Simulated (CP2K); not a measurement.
# GaBrF (SMILES [F][Ga][Br]): PM6

Aim: the vertical electron affinity of GaBrF at PM6, from 2 runs. 

The calculation is run with CP2K 2026.2.

3 further runs of the same task are left out: 1 that didn't finish, 2 set aside as unsound or not needed.

### Step 1. The molecule

GaBrF: 3 atoms, total charge 0, spin state doublet. As SMILES, `[F][Ga][Br]`. Geometry: a GFN2-xTB relaxation, a rough one for these elements and not checked as a minimum.

Bond lengths: F1–Ga2 1.805 Å, Ga2–Br3 2.429 Å. Angles: F1–Ga2–Br3 118.5°.

### Step 2. Energy and forces at PM6

File mol.inp:

```
&GLOBAL
  PROJECT mol
  RUN_TYPE ENERGY_FORCE
  PRINT_LEVEL MEDIUM
&END

&FORCE_EVAL
  METHOD Quickstep
  &DFT
    MULTIPLICITY 2
    UNRESTRICTED_KOHN_SHAM T
    &QS
      METHOD PM6
      EPS_DEFAULT 1.0E-10
      &SE
        &COULOMB
          CUTOFF [angstrom] 50
          RC_RANGE [angstrom] 0
        &END
        &EXCHANGE
          CUTOFF [angstrom] 50
          RC_RANGE [angstrom] 0
        &END
      &END
    &END
    &POISSON
      PERIODIC NONE
      POISSON_SOLVER ANALYTIC
    &END
    &SCF
      SCF_GUESS ATOMIC
      EPS_SCF 1.0E-06
      MAX_SCF 40
      &OT
        MINIMIZER CG
        PRECONDITIONER FULL_ALL
      &END
      &OUTER_SCF
        EPS_SCF 1.0E-06
        MAX_SCF 10
      &END
    &END
    &PRINT
      &MOMENTS
        PERIODIC F
        REFERENCE COM
        MAX_MOMENT 1
      &END
      &MO_CUBES
        NLUMO 1
        NHOMO -1
        WRITE_CUBE F
      &END
      &HIRSHFELD OFF
      &END
    &END
  &END
  &SUBSYS
    &CELL
      ABC 11 9.8 9.5
      PERIODIC NONE
    &END
    &COORD
      UNIT bohr
      F     -2.8493291     0.6656560    -1.5073211
      Ga     0.0251900     1.3932762     0.1786547
      Br     2.8241579    -2.0589322     1.3286664
    &END
    &TOPOLOGY
      &CENTER_COORDINATES
      &END
    &END
  &END
  &PRINT
    &FORCES ON
    &END
  &END
&END
```

Command:

```sh
$ OMP_NUM_THREADS=1 cp2k.psmp mol.inp > mol.out
```

The program printed:

```text
CP2K| version string:                                       CP2K version 2026.2
[...]
 GLOBAL| Method name                                                        CP2K
[...]
 GLOBAL| Run type                                                   ENERGY_FORCE
[...]
                             - Atoms:                                          3
[...]
                             - Spherical basis functions:                     17
[...]
 Number of electrons:                                                          9
[...]
     1 OT CG       0.15E+00    0.0     0.10299422       -26.8745263888 -2.69E+01
[...]
    22 OT CG       0.29E+00    0.0     0.00000067       -27.9218722879 -4.75E-11
  *** SCF run converged in    22 steps ***
  Core-core repulsion energy [eV]:                            423.97481086021833
  Core Hamiltonian energy [eV]:                             -1243.84146676893056
  Two-electron integral energy [eV]:                          120.14774217778417
  Electronic energy [eV]:                                   -1183.76759568003854
  Total energy [eV]:                                         -759.79278481982021
  Atomic reference energy [eV]:                               757.11982511223096
  Heat of formation [kcal/mol]:                               -61.63992007332145
[...]
 SE_DIPOLE| Moment [Debye]         -1.11536369      -1.67050444      -0.81822009
 SE_DIPOLE| Derivative [a.u.]       0.00000000       0.00000000       0.00000000
 *** WARNING in qs_scf_post_se.F:140 :: Printing of MO cube files not ***
 *** implemented for Semi-Empirical method.                           ***
 ENERGY| Total FORCE_EVAL ( QS ) energy [hartree]            -27.921872287925762
 FORCES| Atomic forces [hartree/bohr]
 FORCES|   Atom     x               y               z               |f|
 FORCES|      1  2.36816270E-02  8.59374099E-03  1.41968503E-02   2.89175103E-02
 FORCES|      2 -6.97090395E-03 -3.18740190E-02 -7.64639628E-03   3.35114005E-02
 FORCES|      3 -1.67107231E-02  2.32802780E-02 -6.55045405E-03   2.93960551E-02
 FORCES| Sum     1.11022302E-16 -2.77555756E-17  0.00000000E+00
 FORCES| Total atomic force                                       1.14439170E-16
[...]
```

Wall time 1.1 s (1 thread of Arm Neoverse N1, shared host); peak memory 0.14 GiB.

### Step 3. The singlet anion, same level

File qs.inp:

```
&GLOBAL
    PROJECT_NAME qs
    RUN_TYPE ENERGY_FORCE
    PRINT_LEVEL MEDIUM
&END GLOBAL

&FORCE_EVAL
    METHOD QS
    &DFT
        CHARGE -1
        MULTIPLICITY 1
        &QS
            METHOD PM6
            EPS_DEFAULT 1.0E-10
            &SE
                &COULOMB
                    CUTOFF [angstrom] 50
                    RC_RANGE [angstrom] 0
                &END COULOMB
                &EXCHANGE
                    CUTOFF [angstrom] 50
                    RC_RANGE [angstrom] 0
                &END EXCHANGE
            &END SE
        &END QS
        &POISSON
            PERIODIC NONE
            POISSON_SOLVER ANALYTIC
        &END POISSON
        &SCF
            SCF_GUESS ATOMIC
            EPS_SCF 1.0E-06
            MAX_SCF 150
            ADDED_MOS 4
            &DIAGONALIZATION
                ALGORITHM STANDARD
            &END DIAGONALIZATION
            &MIXING
                METHOD DIRECT_P_MIXING
                ALPHA 0.4
            &END MIXING
        &END SCF
        &PRINT
            &MOMENTS
                PERIODIC F
                REFERENCE COM
                MAX_MOMENT 1
            &END MOMENTS
            &MO ON
                ENERGIES T
                OCCUPATION_NUMBERS T
                NDIGITS 6
                &EACH
                    QS_SCF 0
                &END EACH
                ADD_LAST NUMERIC
            &END MO
            &HIRSHFELD OFF
            &END HIRSHFELD
        &END PRINT
    &END DFT
    &SUBSYS
        &CELL
            ABC [angstrom] 11 9.8 9.5
            PERIODIC NONE
        &END CELL
        &COORD
            UNIT bohr
            F     -2.8493291     0.6656560    -1.5073211
            Ga     0.0251900     1.3932762     0.1786547
            Br     2.8241579    -2.0589322     1.3286664
        &END COORD
        &TOPOLOGY
            &CENTER_COORDINATES
            &END CENTER_COORDINATES
        &END TOPOLOGY
    &END SUBSYS
    &PRINT
        &FORCES ON
        &END FORCES
    &END PRINT
&END FORCE_EVAL
```

Command:

```sh
$ OMP_NUM_THREADS=1 cp2k.psmp -i qs.inp -o qs.out
```

The program printed:

```text
CP2K| version string:                                       CP2K version 2026.2
[...]
 GLOBAL| Method name                                                        CP2K
[...]
 GLOBAL| Run type                                                   ENERGY_FORCE
[...]
                             - Atoms:                                          3
[...]
                             - Spherical basis functions:                     17
[...]
 Number of electrons:                                                         18
[...]
     1 P_Mix/Diag. 0.40E+00    0.0     1.11660748       -25.2414891847 -2.52E+01
[...]
    15 DIIS/Diag.  0.28E-06    0.0     0.00000068       -28.0579979887 -4.29E-12
  *** SCF run converged in    15 steps ***
  Core-core repulsion energy [eV]:                            423.97481086021833
  Core Hamiltonian energy [eV]:                             -1293.85534279527656
  Two-electron integral energy [eV]:                          212.76715683638301
  Electronic energy [eV]:                                   -1187.47176437708526
  Total energy [eV]:                                         -763.49695351686682
  Atomic reference energy [eV]:                               757.11982511223096
  Heat of formation [kcal/mol]:                              -147.06008625681216
[...]
 SE_DIPOLE| Moment [Debye]         -1.83743378       0.05066858      -1.01675324
 SE_DIPOLE| Derivative [a.u.]       0.00000000       0.00000000       0.00000000
 ENERGY| Total FORCE_EVAL ( QS ) energy [hartree]            -28.057997988695554
 FORCES| Atomic forces [hartree/bohr]
 FORCES|   Atom     x               y               z               |f|
 FORCES|      1 -4.96146854E-03 -9.93893676E-03 -3.93605937E-03   1.17852110E-02
 FORCES|      2 -2.51028741E-03  2.80719782E-02  1.91987766E-03   2.82493085E-02
 FORCES|      3  7.47175595E-03 -1.81330414E-02  2.01618171E-03   1.97154588E-02
 FORCES| Sum    -1.11022302E-16 -2.77555756E-17  5.55111512E-17
 FORCES| Total atomic force                                       1.27192026E-16
[...]
```

Wall time 0.45 s (1 thread of Arm Neoverse N1, shared host); peak memory 0.14 GiB.

### Step 4. Outcome

At PM6:

| quantity | value |
| --- | --- |
| doublet GaBrF: total energy | -27.92187 Eh |
| doublet GaBrF: dipole moment | 2.17 D |
| doublet GaBrF: heat of formation at this unrelaxed shape | -61.6 kcal/mol |
| doublet GaBrF: largest force on an atom | 1.723 eV/Å |
| singlet anion: total energy | -28.05800 Eh |
| singlet anion: HOMO energy | -3.87 eV |
| singlet anion: LUMO energy | 5.11 eV |
| singlet anion: HOMO–LUMO gap | 8.98 eV |
| singlet anion: heat of formation at this unrelaxed shape | -147.1 kcal/mol |
| singlet anion: largest force on an atom | 1.453 eV/Å |
| vertical electron affinity (to the singlet anion) | 3.704 eV |

What this shows: At fixed nuclei the extra electron is bound by 3.70 eV (85 kcal/mol). The largest force (doublet GaBrF) is 1.72 eV/Å: the shape isn't a stationary point for this species at this level. A minimal valence basis can't be trusted even for the sign of an electron affinity.
